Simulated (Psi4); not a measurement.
# CH6GeO (SMILES C[O][GeH3]) at PBE0/cc-pVDZ

Aim: the vertical ionisation energy of CH6GeO at PBE0/cc-pVDZ, from 2 runs. 

Program for the calculation: Psi4 1.11.

3 further runs of the same task are left out: 3 set aside as unsound or not needed.

## (1) Starting point

The species is CH6GeO (9 atoms), meant as a singlet with charge 0. As SMILES, `C[O][GeH3]`. Geometry: relaxed at PBE0-D4/def2-TZVP.

Bond lengths: C1–O2 1.406 Å, O2–Ge3 1.779 Å, C1–H4 1.093 Å, C1–H5 1.099 Å, C1–H6 1.099 Å, Ge3–H7 1.542 Å, Ge3–H8 1.531 Å, Ge3–H9 1.542 Å. Some angles: C1–O2–Ge3 117.8°, O2–C1–H4 108.1°, O2–C1–H5 112.2°, O2–C1–H6 112.2°, O2–Ge3–H7 108.9°, O2–Ge3–H8 104.9°, O2–Ge3–H9 108.9°, H4–C1–H5 108.0°, H4–C1–H6 108.0°, H5–C1–H6 108.1°.

## (2) The energy at PBE0/cc-pVDZ

ch6geo.xyz reads:

```xyz
9
CH6GeO
C     -0.461600     0.939500    -0.879600
O     -0.657300    -0.383600    -0.447300
Ge     0.409500    -1.004400     0.834300
H     -1.194400     1.152600    -1.661500
H      0.540900     1.094500    -1.301500
H     -0.607700     1.666800    -0.069200
H      1.870200    -0.939000     0.345100
H     -0.054100    -2.444000     1.070300
H      0.242900    -0.128600     2.092200
```

run.py reads:

```python
import psi4

psi4.set_memory('1600 MB')
psi4.set_num_threads(1)
psi4.core.set_output_file('psi4.out', False)

with open('ch6geo.xyz') as f:
    atoms = ''.join(f.readlines()[2:])
geom = psi4.geometry('0 1\n' + atoms + 'symmetry c1\nno_reorient\nno_com')

options = {'basis': 'cc-pVDZ', 'puream': True, 'e_convergence': 1e-09, 'd_convergence': 1e-08, 'scf_type': 'pk', 'dft_radial_points': 99, 'dft_spherical_points': 590}
psi4.set_options(options)

energy_value, wavefunction = psi4.energy("pbe0", return_wfn=True)
psi4.oeprop(wavefunction, "LOWDIN_CHARGES", "WIBERG_LOWDIN_INDICES", "MULLIKEN_CHARGES", title="PBE0")
print('E =', round(energy_value, 9))
```

Command:

```sh
$ python run.py
```

psi4.out:

```text
[...]
  Running in c1 symmetry.
[...]
  Nuclear repulsion =  205.435326497741102
[...]
  Multiplicity = 1
[...]
  Nalpha       = 26
  Nbeta        = 26
[...]
    Number of basis functions: 85
[...]
   @RKS iter   1: -2192.76504897287487   -3.02469e+00   1.40815e-02 DIIS/ADIIS
[...]
   @RKS iter  11: -2193.50494201678111    9.09495e-13   2.90226e-09 DIIS
[...]
    Orbital Energies [Eh]
    ---------------------
    Doubly Occupied:
       1A   -399.150620     2A    -49.968366     3A    -44.450173
       4A    -44.449765     5A    -44.449727     6A    -19.206606
       7A    -10.271978     8A     -6.317668     9A     -4.473180
      10A     -4.470629    11A     -4.470350    12A     -1.269468
      13A     -1.263308    14A     -1.263152    15A     -1.260286
      16A     -1.260178    17A     -1.019842    18A     -0.693214
      19A     -0.572681    20A     -0.456023    21A     -0.455612
      22A     -0.445397    23A     -0.360336    24A     -0.355886
      25A     -0.308422    26A     -0.277572
[...]
  @RKS Final Energy: -2193.50494201678111
   => Energetics <=
    Nuclear Repulsion Energy =            205.4353264977411015
    One-Electron Energy =               -3461.7255128108713507
    Two-Electron Energy =                1134.4559461567591825
    DFT Exchange-Correlation Energy =     -71.6707018604103041
    Empirical Dispersion Energy =           0.0000000000000000
    VV10 Nonlocal Energy =                  0.0000000000000000
    Total Energy =                      -2193.5049420167811149
[...]
 Multipole Moments:
 ------------------------------------------------------------------------------------
     Multipole            Electronic (a.u.)      Nuclear  (a.u.)        Total (a.u.)
 ------------------------------------------------------------------------------------
 L = 1.  Multiply by 2.5417464519 to convert [e a0] to [Debye]
 Dipole X            :        -10.7653624           11.0998733            0.3345109
 Dipole Y            :         55.3641763          -55.1238780            0.2402983
 Dipole Z            :        -34.4142841           34.6141134            0.1998293
 Magnitude           :                                                    0.4577910
[...]
  Mulliken Charges: (a.u.)
   Center  Symbol    Alpha    Beta     Spin     Total
       1     C     2.95821  2.95821  0.00000  0.08357
       2     O     4.23789  4.23789  0.00000 -0.47579
       3    GE    15.76884 15.76884  0.00000  0.46231
       4     H     0.47616  0.47616  0.00000  0.04767
       5     H     0.48443  0.48443  0.00000  0.03113
       6     H     0.48443  0.48443  0.00000  0.03113
       7     H     0.53429  0.53429  0.00000 -0.06858
       8     H     0.52144  0.52144  0.00000 -0.04289
       9     H     0.53429  0.53429  0.00000 -0.06857
   Total alpha = 26.00000, Total beta = 26.00000, Total charge = -0.00000
[...]
```

Standard output:

```text
E = -2193.504942017
```

Wall time 41 s (1 thread of Intel Xeon Platinum 8259CL at 2.50GHz (Skylake/Cascade Lake), shared host); peak memory 1.1 GiB.

## (3) The doublet cation: energy and gradient at UPBE0/cc-pVDZ

ch6geo.dat reads:

```
memory 1.6 GB

molecule molecule1 {
  1 2
  C     -0.461600     0.939500    -0.879600
  O     -0.657300    -0.383600    -0.447300
  Ge     0.409500    -1.004400     0.834300
  H     -1.194400     1.152600    -1.661500
  H      0.540900     1.094500    -1.301500
  H     -0.607700     1.666800    -0.069200
  H      1.870200    -0.939000     0.345100
  H     -0.054100    -2.444000     1.070300
  H      0.242900    -0.128600     2.092200
  units angstrom
  symmetry c1
}

set basis cc-pVDZ
set reference uks
set puream true
set e_convergence 1e-09
set d_convergence 1e-08
set scf_type pk
set dft_radial_points 99
set dft_spherical_points 590
set maxiter 100

energy_value, wavefunction = gradient("pbe0", return_wfn=True)
oeprop(wavefunction, "LOWDIN_CHARGES", "MAYER_INDICES", "DIPOLE", title="PBE0")
```

Command:

```sh
$ psi4 -i ch6geo.dat -o ch6geo.out -n 1
```

ch6geo.out, cut to the lines that bear on the results:

```text
[...]
  Running in c1 symmetry.
[...]
  Nuclear repulsion =  205.435326497741073
[...]
  Multiplicity = 2
[...]
  Nalpha       = 26
  Nbeta        = 25
[...]
    Number of basis functions: 85
[...]
   @UKS iter   1: -2192.49472767839416   -2.75437e+00   1.36834e-02 DIIS/ADIIS
[...]
   @UKS iter  14: -2193.14279015721604   -1.36424e-12   6.01849e-09 DIIS
[...]
   @S^2 Observed:                7.563906230E-01
[...]
  @UKS Final Energy: -2193.14279015721604
   => Energetics <=
    Nuclear Repulsion Energy =            205.4353264977410731
    One-Electron Energy =               -3448.6067647775171281
    Two-Electron Energy =                1121.4297159223203835
    DFT Exchange-Correlation Energy =     -71.4010677997609946
    Empirical Dispersion Energy =           0.0000000000000000
    VV10 Nonlocal Energy =                  0.0000000000000000
    Total Energy =                      -2193.1427901572169503
[...]
  -Total Gradient:
     Atom            X                  Y                   Z
    ------   -----------------  -----------------  -----------------
       1        0.023836730341     0.004618292129     0.020099217328
       2        0.013385461373    -0.035752421563     0.029041060941
       3       -0.033087690434     0.043619152879    -0.051005156744
       4        0.003217704338     0.001153697075     0.002454173338
       5       -0.011121398223     0.002529906914    -0.003107931829
       6       -0.003566143363    -0.001238237676    -0.011201215169
       7        0.001726316456    -0.005529886114     0.005848862516
       8        0.002358543045    -0.003101696366     0.003630471803
       9        0.003234552339    -0.006289960760     0.004221570852
[...]
 Multipole Moments:
 ------------------------------------------------------------------------------------
     Multipole            Electronic (a.u.)      Nuclear  (a.u.)        Total (a.u.)
 ------------------------------------------------------------------------------------
 L = 1.  Multiply by 2.5417464519 to convert [e a0] to [Debye]
 Dipole X            :          2.5769121           -2.5729426            0.0039695
 Dipole Y            :         -6.1737255            7.4078560            1.2341305
 Dipole Z            :          5.2669751           -5.8359365           -0.5689614
 Magnitude           :                                                    1.3589742
[...]
```

Wall time 1.7 min (1 thread of Intel Xeon Platinum 8259CL at 2.50GHz (Skylake/Cascade Lake), shared host); peak memory 1.1 GiB.

## (4) Summary of results

At PBE0/cc-pVDZ:

| quantity | value |
| --- | --- |
| singlet CH6GeO: total energy | -2193.50494 Eh |
| singlet CH6GeO: dipole moment | 1.16 D |
| singlet CH6GeO: HOMO energy | -7.55 eV |
| singlet CH6GeO: LUMO energy | 0.60 eV |
| singlet CH6GeO: HOMO–LUMO gap | 8.16 eV |
| doublet cation: total energy | -2193.14279 Eh |
| doublet cation: HOMO energy (highest over α and β) | -15.21 eV |
| doublet cation: LUMO energy (lowest over α and β) | -12.14 eV |
| doublet cation: ⟨S²⟩ | 0.756 |
| doublet cation: largest force on an atom | 3.848 eV/Å |
| vertical ionisation energy (to the doublet cation) | 9.855 eV |

The vertical ionisation energy comes to 9.85 eV (951 kJ/mol). −ε(HOMO) before ionisation, 7.55 eV, is 2.30 eV below this ionisation energy. Mulliken charges (singlet CH6GeO) run from -0.48 on O2 to +0.46 on Ge3; they depend strongly on the basis.
